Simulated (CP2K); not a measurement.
# CH5BClN (SMILES NCBCl): GFN1-xTB

What is the energy change on altering one bond length of CH5BClN at GFN1-xTB? 

The calculation is run with CP2K 2026.2.

5 further runs of the same task are left out: 5 set aside as unsound or not needed.

## 1. The structure to begin with

CH5BClN: 9 atoms, total charge 0, spin state singlet. SMILES: `NCBCl`. The shape is that of a PBE0-D4/def2-TZVP optimisation. This is one conformer, not always the lowest.

Bond lengths: N1–C2 1.444 Å, C2–B3 1.549 Å, B3–Cl4 1.749 Å, N1–H5 1.011 Å, N1–H6 1.010 Å, C2–H7 1.112 Å, C2–H8 1.100 Å, B3–H9 1.193 Å. Some angles: N1–C2–B3 117.7°, C2–B3–Cl4 121.6°, N1–C2–H7 114.9°, N1–C2–H8 110.4°, B3–C2–H7 102.2°, B3–C2–H8 106.9°, C2–N1–H5 111.5°, C2–N1–H6 112.1°, C2–B3–H9 121.4°, Cl4–B3–H9 116.9°.

## 2. A single-point energy at GFN1-xTB

The input, mol.inp:

```
&GLOBAL
    PROJECT_NAME mol
    RUN_TYPE ENERGY
    PRINT_LEVEL MEDIUM
&END GLOBAL
&FORCE_EVAL
    METHOD QUICKSTEP
    &DFT
        CHARGE 0
        MULTIPLICITY 1
        &QS
            METHOD XTB
            EPS_DEFAULT 1.0E-10
            &XTB
                GFN_TYPE 1
                CHECK_ATOMIC_CHARGES F
            &END XTB
        &END QS
        # cluster boundary conditions
        &POISSON
            PERIODIC NONE
            POISSON_SOLVER ANALYTIC
        &END POISSON
        &SCF
            SCF_GUESS ATOMIC
            EPS_SCF 1.0E-07
            MAX_SCF 80
            ADDED_MOS 4
            &DIAGONALIZATION
                ALGORITHM STANDARD
            &END DIAGONALIZATION
            &MIXING
                METHOD BROYDEN_MIXING
                ALPHA 0.2
                NBUFFER 8
            &END MIXING
        &END SCF
        &PRINT
            &MOMENTS
                PERIODIC F
                REFERENCE COM
                MAX_MOMENT 1
            &END MOMENTS
            &MO ON
                ENERGIES T
                OCCUPATION_NUMBERS T
                NDIGITS 6
                &EACH
                    QS_SCF 0
                &END EACH
                ADD_LAST NUMERIC
            &END MO
            &HIRSHFELD OFF
            &END HIRSHFELD
        &END PRINT
    &END DFT
    &SUBSYS
        &CELL
            ABC [angstrom] 18.4 19.7 19.6
            PERIODIC NONE
        &END CELL
        &COORD
            N      8.048650    10.814550    10.216150
            C      9.135550     9.965850    10.644550
            B      9.608450     8.856950     9.672350
            Cl     9.085350     8.815350     8.004450
            H      8.120850    11.041850     9.233650
            H      8.010650    11.677150    10.740150
            H     10.084650    10.498950    10.873950
            H      8.885250     9.473150    11.595550
            H     10.389350     8.022850    10.014950
        &END COORD
    &END SUBSYS
&END FORCE_EVAL
```

The run is started by

```sh
$ OMP_NUM_THREADS=1 cp2k.psmp -i mol.inp -o mol.out
```

What it wrote:

```text
CP2K| version string:                                       CP2K version 2026.2
[...]
 GLOBAL| Method name                                                        CP2K
[...]
 GLOBAL| Run type                                                         ENERGY
[...]
                             - Atoms:                                          9
[...]
                             - Spherical basis functions:                     31
[...]
 Number of electrons:                                                         24
[...]
     1 NoMix/Diag. 0.20E+00    0.0     0.22639068       -13.6508043640 -1.37E+01
[...]
    38 Broy./Diag. 0.20E+00    0.0     0.00000006       -13.6861518271 -2.34E-08
  *** SCF run converged in    38 steps ***
[...]
 TB_DIPOLE| Moment [Debye]          0.82566030       0.84058996       1.10645249
 TB_DIPOLE| Derivative [a.u.]       0.00000000       0.00000000       0.00000000
[...]
 ENERGY| Total FORCE_EVAL ( QS ) energy [hartree]            -13.686151827125123
[...]
```

Run time: 1.7 s. Hardware: 1 thread of Intel Xeon Platinum 8259CL at 2.50GHz (Skylake/Cascade Lake), shared host; peak memory 0.19 GiB.

## 3. The distorted shape, same level

The input, qs.inp:

```
&global
  project_name qs
  run_type ENERGY
  print_level MEDIUM
&end

&force_eval
  method QUICKSTEP
  &dft
    charge 0
    multiplicity 1
    &qs
      method XTB
      eps_default 1.0E-10
      &xtb
        gfn_type 1
        check_atomic_charges F
      &end
    &end
    &poisson
      periodic NONE
      poisson_solver ANALYTIC
    &end
    &scf
      scf_guess ATOMIC
      eps_scf 1.0E-07
      max_scf 80
      added_mos 4
      &diagonalization
        algorithm STANDARD
      &end
      &mixing
        method BROYDEN_MIXING
        alpha 0.2
        nbuffer 8
      &end
    &end
    &print
      &moments
        periodic F
        reference COM
        max_moment 1
      &end
      &mo ON
        energies T
        occupation_numbers T
        ndigits 6
        &each
          qs_scf 0
        &end
        add_last NUMERIC
      &end
      &hirshfeld OFF
      &end
    &end
  &end
  ! structure
  &subsys
    ! vacuum box
    &cell
      abc [angstrom] 18.4 19.7 20.6
      periodic NONE
    &end
    &coord
      N      8.048650    10.814550    11.216520
      C      9.135550     9.965850    11.644920
      B      9.608450     8.856950    10.672720
      Cl     8.771490     8.790390     8.004081
      H      8.120850    11.041850    10.234020
      H      8.010650    11.677150    11.740520
      H     10.084650    10.498950    11.874320
      H      8.885250     9.473150    12.595920
      H     10.389350     8.022850    11.015320
    &end
  &end
&end
```

The run is started by

```sh
$ OMP_NUM_THREADS=1 cp2k.psmp qs.inp > qs.out
```

What it wrote:

```text
CP2K| version string:                                       CP2K version 2026.2
[...]
 GLOBAL| Method name                                                        CP2K
[...]
 GLOBAL| Run type                                                         ENERGY
[...]
                             - Atoms:                                          9
[...]
                             - Spherical basis functions:                     31
[...]
 Number of electrons:                                                         24
[...]
     1 NoMix/Diag. 0.20E+00    0.0     1.59970225       -13.4689323667 -1.35E+01
[...]
    50 Broy./Diag. 0.20E+00    0.0     0.00000001       -13.5646718602 -3.98E-08
  *** SCF run converged in    50 steps ***
[...]
 TB_DIPOLE| Moment [Debye]          1.99375885       1.73367720       6.34266827
 TB_DIPOLE| Derivative [a.u.]       0.00000000       0.00000000       0.00000000
[...]
 ENERGY| Total FORCE_EVAL ( QS ) energy [hartree]            -13.564671860162884
[...]
```

Run time: 1.6 s. Hardware: 1 thread of Intel Xeon Platinum 8259CL at 2.50GHz (Skylake/Cascade Lake), shared host; peak memory 0.19 GiB.

## 4. What came out

Level: GFN1-xTB.

| quantity | value |
| --- | --- |
| first shape: total energy | -13.68615 Eh |
| first shape: dipole moment (from atomic charges alone) | 1.62 D |
| first shape: HOMO energy | -10.96 eV |
| first shape: LUMO energy | -7.27 eV |
| first shape: HOMO–LUMO gap | 3.69 eV |
| first shape: dispersion energy | -6.91 kJ/mol |
| distorted shape: total energy | -13.56467 Eh |
| distorted shape: dipole moment (from atomic charges alone) | 6.87 D |
| distorted shape: HOMO energy | -11.75 eV |
| distorted shape: LUMO energy | -9.86 eV |
| distorted shape: HOMO–LUMO gap | 1.89 eV |
| distorted shape: dispersion energy | -6.87 kJ/mol |
| energy change with the B3–Cl4 bond stretched from 1.749 to 2.798 Å | 3.306 eV |

**Reading.** With the B3–Cl4 bond stretched from 1.749 to 2.798 Å the energy rises by 3.31 eV (319 kJ/mol). The first shape isn't relaxed at this level, so the change isn't measured from a minimum. The dipole (first shape) comes from point charges on the atoms alone, without atomic dipoles, so it is partial. The dipole (distorted shape) comes from point charges on the atoms alone, without atomic dipoles, so it is partial.
